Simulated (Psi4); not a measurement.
# SrO (SMILES [O][Sr]) at 4 levels

Wanted: a comparison of 4 runs (HF/STO-3G, UKMLYP/STO-6G, TPSS/def2-TZVP, r2SCAN/def2-TZVP) of SrO. 

Program for the calculation: Psi4 1.11.

### Step 1. Starting point

SrO has 2 atoms, charge 0, and is taken as a singlet. SMILES: `[O][Sr]`. The shape comes from GFN2-xTB, which is rough for such elements, and wasn't checked as a minimum.

Bond lengths: O1–Sr2 2.003 Å.

### Step 2. Energy and forces at HF/STO-3G (run 1)

input.json reads:

```json
{
 "schema_name": "qcschema_input",
 "schema_version": 1,
 "molecule": {
  "schema_name": "qcschema_molecule",
  "schema_version": 2,
  "symbols": ["O", "Sr"],
  "geometry": [0.0, 0.0, 0.0, 0.0, 0.0, 3.78544268],
  "molecular_charge": 0,
  "molecular_multiplicity": 1,
  "fix_symmetry": "c1",
  "fix_com": true,
  "fix_orientation": true
 },
 "driver": "gradient",
 "model": {
  "method": "hf",
  "basis": "STO-3G"
 },
 "keywords": {
  "puream": true,
  "e_convergence": 1e-09,
  "d_convergence": 1e-08,
  "scf_type": "pk",
  "scf_properties": ["DIPOLE", "MULLIKEN_CHARGES", "LOWDIN_CHARGES"]
 }
}
```

Launch:

```sh
$ psi4 --qcschema input.json -n 1 --memory 1600MB
```

stdout:

```text
[...]
  Running in c1 symmetry.
[...]
  Nuclear repulsion =   80.307648457115192
[...]
  Multiplicity = 1
[...]
  Nalpha       = 23
  Nbeta        = 23
[...]
    Number of basis functions: 27
[...]
   @RHF iter   1: -3172.19029988690318   -6.15189e-01   1.38093e-02 ADIIS/DIIS
[...]
   @RHF iter  11: -3172.74652400486866   -6.82121e-12   4.65123e-09 DIIS
[...]
  @RHF Final Energy: -3172.74652400486866
   => Energetics <=
    Nuclear Repulsion Energy =             80.3076484571151923
    One-Electron Energy =               -4574.1531000564773422
    Two-Electron Energy =                1321.0989275944932615
    Total Energy =                      -3172.7465240048686610
[...]
 Multipole Moments:
 ------------------------------------------------------------------------------------
     Multipole            Electronic (a.u.)      Nuclear  (a.u.)        Total (a.u.)
 ------------------------------------------------------------------------------------
 L = 1.  Multiply by 2.5417464519 to convert [e a0] to [Debye]
 Dipole X            :         -0.0000000            0.0000000           -0.0000000
 Dipole Y            :         -0.0000000            0.0000000           -0.0000000
 Dipole Z            :       -142.9764421          143.8468218            0.8703797
 Magnitude           :                                                    0.8703797
[...]
  -Total Gradient:
     Atom            X                  Y                   Z
    ------   -----------------  -----------------  -----------------
       1       -0.000000000000     0.000000000000     0.148476940815
       2        0.000000000000    -0.000000000000    -0.148476940518
[...]
```

The result, in JSON:

```text
{
 "driver": "gradient",
 "model": {
  "method": "hf",
  "basis": "STO-3G"
 },
 "success": true,
 "return_result": [-1.4131395081445461e-15, 1.0022038447256023e-15, 0.14847694081497742, 1.4131395081458576e-15, -1.0022038447251113e-15, -0.14847694051791677],
 "properties": {
  "calcinfo_nbasis": 27,
  "calcinfo_nmo": 27,
  "calcinfo_nalpha": 23,
  "calcinfo_nbeta": 23,
  "calcinfo_natom": 2,
  "nuclear_repulsion_energy": 80.30764845711519,
  "return_energy": -3172.7465240048687,
  "return_gradient": [-1.4131395081445461e-15, 1.0022038447256023e-15, 0.14847694081497742, 1.4131395081458576e-15, -1.0022038447251113e-15, -0.14847694051791677],
  "scf_one_electron_energy": -4574.153100056477,
  "scf_two_electron_energy": 1321.0989275944933,
  "scf_dipole_moment": [-1.368296022734999e-14, -5.6824472395440416e-14, 0.8703797401917086],
  "scf_total_energy": -3172.7465240048687,
  "scf_total_gradient": [-1.4131395081445461e-15, 1.0022038447256023e-15, 0.14847694081497742, 1.4131395081458576e-15, -1.0022038447251113e-15, -0.14847694051791677],
  "scf_iterations": 11
 }
}
```

Run time: 1.5 s. Hardware: 1 thread of AMD EPYC 9R45 (Zen 5), shared host; peak memory 0.19 GiB.

### Step 3. Energy and gradient at UKMLYP/STO-6G (run 2)

osr.xyz reads:

```xyz
2
OSr
O      0.000000     0.000000     0.000000
Sr     0.000000     0.000000     2.003170
```

calc.py reads:

```python
import psi4

psi4.set_memory('1600 MB')
psi4.set_num_threads(1)
psi4.core.set_output_file('psi4.out', False)

with open('osr.xyz') as f:
    atoms = ''.join(f.readlines()[2:])
mol = psi4.geometry('0 1\n' + atoms + '')

psi4.set_options({
    'basis': 'STO-6G',
    'reference': 'uks',
    'scf_type': 'pk',
})

e_tot = psi4.gradient("kmlyp")
print('gradient / Eh bohr^-1')
print(e_tot.np.round(6))
for k, v in sorted(psi4.core.scalar_variables().items()):
    print(f'{k:45s} {v:18.10f}')
```

Launch:

```sh
$ python calc.py
```

psi4.out:

```text
[...]
  Running in c2v symmetry.
[...]
  Nuclear repulsion =   80.307648399127388
[...]
  Multiplicity = 1
[...]
  Nalpha       = 23
  Nbeta        = 23
[...]
    Number of basis functions: 27
[...]
   @UKS iter   1: -3191.19154851092935   -3.14926e-01   2.44779e-02 DIIS/ADIIS
[...]
   @UKS iter  12: -3191.74967357851074    4.54747e-13   1.84334e-09 DIIS
[...]
   @S^2 Observed:                0.000000000E+00
[...]
  @UKS Final Energy: -3191.74967357851074
   => Energetics <=
    Nuclear Repulsion Energy =             80.3076483991273875
    One-Electron Energy =               -4598.8938870890415274
    Two-Electron Energy =                1377.0157016130820011
    DFT Exchange-Correlation Energy =     -50.1791365016783359
    Empirical Dispersion Energy =           0.0000000000000000
    VV10 Nonlocal Energy =                  0.0000000000000000
    Total Energy =                      -3191.7496735785107376
[...]
  -Total Gradient:
     Atom            X                  Y                   Z
    ------   -----------------  -----------------  -----------------
       1       -0.000000000000    -0.000000000000     0.123055051349
       2       -0.000000000000     0.000000000000    -0.123005818936
[...]
```

The script printed:

```text
gradient / Eh bohr^-1
[[-0.       -0.        0.123055]
 [-0.        0.       -0.123006]]
CURRENT ENERGY                                  -3191.7496735785
CURRENT REFERENCE ENERGY                        -3191.7496735785
DD SOLVATION ENERGY                                 0.0000000000
DFT FUNCTIONAL TOTAL ENERGY                     -3191.7496735785
DFT TOTAL ENERGY                                -3191.7496735785
DFT VV10 ENERGY                                     0.0000000000
DFT XC ENERGY                                     -50.1791365017
GRID ELECTRONS ALPHA                               22.9999811400
GRID ELECTRONS BETA                                22.9999811400
GRID ELECTRONS TOTAL                               45.9999622800
NUCLEAR REPULSION ENERGY                           80.3076483991
ONE-ELECTRON ENERGY                             -4598.8938870890
PCM POLARIZATION ENERGY                             0.0000000000
PE ENERGY                                           0.0000000000
SCF ITERATION ENERGY                            -3191.7496735785
SCF ITERATIONS                                     12.0000000000
SCF TOTAL ENERGY                                -3191.7496735785
TWO-ELECTRON ENERGY                              1377.0157016131
XC GRID RADIAL POINTS                              75.0000000000
XC GRID SPHERICAL POINTS                          302.0000000000
XC GRID TOTAL POINTS                            40399.0000000000
```

Wall time 4.5 s (1 thread of AMD EPYC 9R45 (Zen 5), shared host); peak memory 0.23 GiB.

Run 3 isn't shown in full; the table further down has it.

### Step 4. A single-point energy at r2SCAN/def2-TZVP (core potential) (run 4)

osr.xyz is that of step 3.

run_ase.py reads:

```python
import numpy as np
from ase.calculators.psi4 import Psi4
from ase.io import read

mol = read('osr.xyz')
calc = Psi4(atoms=mol, method='r2scan', basis='def2-TZVP', memory='1600MB', num_threads=1, charge=0, multiplicity=1, label='osr', reference='rks')
calc.psi4.set_options({'puream': True, 'e_convergence': 1e-09, 'd_convergence': 1e-08, 'scf_type': 'pk', 'dft_radial_points': 99, 'dft_spherical_points': 590})
mol.calc = calc

print(f'energy: {mol.get_potential_energy():.6f} eV')
```

Launch:

```sh
$ python run_ase.py
```

osr.dat:

```text
[...]
  Running in c1 symmetry.
[...]
  Nuclear repulsion =   21.133591683980892
[...]
  Multiplicity = 1
[...]
  Nalpha       = 9
  Nbeta        = 9
[...]
    Number of basis functions: 64
[...]
   @RKS iter   1:  -105.26330548094424    2.55924e-01   1.87280e-02 DIIS/ADIIS
[...]
   @RKS iter  13:  -105.91401868905722   -4.32010e-11   4.06804e-09 DIIS
[...]
    Orbital Energies [Eh]
    ---------------------
    Doubly Occupied:
       1A    -18.793539     2A     -1.489876     3A     -0.825078
       4A     -0.802269     5A     -0.802269     6A     -0.646170
       7A     -0.136797     8A     -0.136797     9A     -0.133287
[...]
  @RKS Final Energy:  -105.91401868905722
   => Energetics <=
    Nuclear Repulsion Energy =             21.1335916839808924
    One-Electron Energy =                -198.1577037505084036
    Two-Electron Energy =                  84.0891505372587886
    DFT Exchange-Correlation Energy =     -12.9790571597884785
    Empirical Dispersion Energy =           0.0000000000000000
    VV10 Nonlocal Energy =                  0.0000000000000000
    Total Energy =                       -105.9140186890572153
[...]
 Multipole Moments:
 ------------------------------------------------------------------------------------
     Multipole            Electronic (a.u.)      Nuclear  (a.u.)        Total (a.u.)
 ------------------------------------------------------------------------------------
 L = 1.  Multiply by 2.5417464519 to convert [e a0] to [Debye]
 Dipole X            :          0.0000000            0.0000000            0.0000000
 Dipole Y            :          0.0000000            0.0000000            0.0000000
 Dipole Z            :         23.2043129          -19.7940761            3.4102369
 Magnitude           :                                                    3.4102369
[...]
```

The script printed:

```text
energy: -2882.067248 eV
```

It took 7.5 s on 1 thread of AMD EPYC 9R45 (Zen 5), shared host; peak memory 0.69 GiB.

### Step 5. The series

```tsv
run	level	symmetry	SCF convergence threshold	density convergence threshold	energy (Eh)	dipole moment (D)	HOMO energy (eV)	LUMO energy (eV)	wall time
1	HF/STO-3G	c1	1e-09	1e-08	-3172.746524	2.21	-1.59	7.00	1.5 s
2	UKMLYP/STO-6G	auto	–	–	-3191.749674	3.74	-1.47	3.67	4.5 s
3	TPSS/def2-TZVP (core potential)	c1	1e-09	1e-08	-105.949978	8.34	-3.57	-2.27	8.1 s
4	r2SCAN/def2-TZVP (core potential)	c1	1e-09	1e-08	-105.914019	8.67	-3.63	-1.97	7.5 s
```

### Step 6. What came out

| quantity | value |
| --- | --- |
| run 4: total energy | -105.91402 Eh |
| run 4: dipole moment | 8.67 D |
| run 4: HOMO energy | -3.63 eV |
| run 4: LUMO energy | -1.97 eV |
| run 4: HOMO–LUMO gap | 1.66 eV |

**Reading.** The dipole moment runs from 2.21 D (HF/STO-3G) to 8.67 D (r2SCAN/def2-TZVP). The two ends differ in method and basis and treatment of relativity. The HOMO–LUMO gap runs from 1.31 eV (TPSS/def2-TZVP) to 8.59 eV (HF/STO-3G). Totals of different functionals can't be ranked against each other. Some runs of one species differ in core potentials or relativity; totals across that change don't compare. In runs 1, 2 the basis is minimal, so dipoles, gaps and forces are rough. In runs 1, 2 relativity is left out where basis or elements ask for it. All runs together took 22 s, the longest 8.1 s.
